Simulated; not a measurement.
# Y: the cost of one run

Computed with an electronic-structure code (DFT PBE, scalar-relativistic, plane waves, PAW, unless a step's input says otherwise).

1 further run of the same task is left out (it didn't finish).

**1. The structure to begin with**

The structure is tetragonal, space group P4/mmm (No. 123). The conventional cell has a = 4.337 Å, b = 4.337 Å, c = 14.000 Å, α = 90.00°, β = 90.00°, γ = 90.00°. Around Y (site symmetry 4/mmm) lie 4 Y at 4.34 Å.

Coordinates:

```
CELL_PARAMETERS angstrom
4.33675 0.00000 0.00000
0.00000 4.33675 0.00000
0.00000 0.00000 14.00000
ATOMIC_POSITIONS crystal
Y 0.50000 0.50000 0.50000
```

The cell is invented: species swapped into a sheet modelled on a layer of Sb. Its size is a rough estimate.

It is a sheet, periodic along a and b, with vacuum along c; volumes and pressures of the box carry no meaning, and space groups named for it are those of the box.

**2. A first look at the guess**

The input, input.yaml:

```yaml
crystal:
  lattice:
    - [4.3367459, 0.0, 0.0]
    - [0.0, 4.3367459, 0.0]
    - [0.0, 0.0, 14.0]
  atoms:
    - { symbol: "Y", position: [0.5, 0.5, 0.5] }
  periodic: [true, true, false]
basis:
  ecutwfc: 420
kpoints:
  mp_grid: { grid: [4, 4, 1] }
hamiltonian:
  xc: pbe
scf:
  occupations: { method: gaussian, width: 0.1 }
  lower_state_search: "off"
output:
  forces: true
  stress: true
  eigenvalues: true
```

Run with:

```console
> dft run input.yaml --threads 1 --pin off --max-ram 2048MiB --backend cpu --events-out ev --progress --plain --runs-dir out
```

What time and memory should one allow on 1 thread of Arm Neoverse V2, shared host?

About 1.9 s, with a peak of 0.42 GiB.
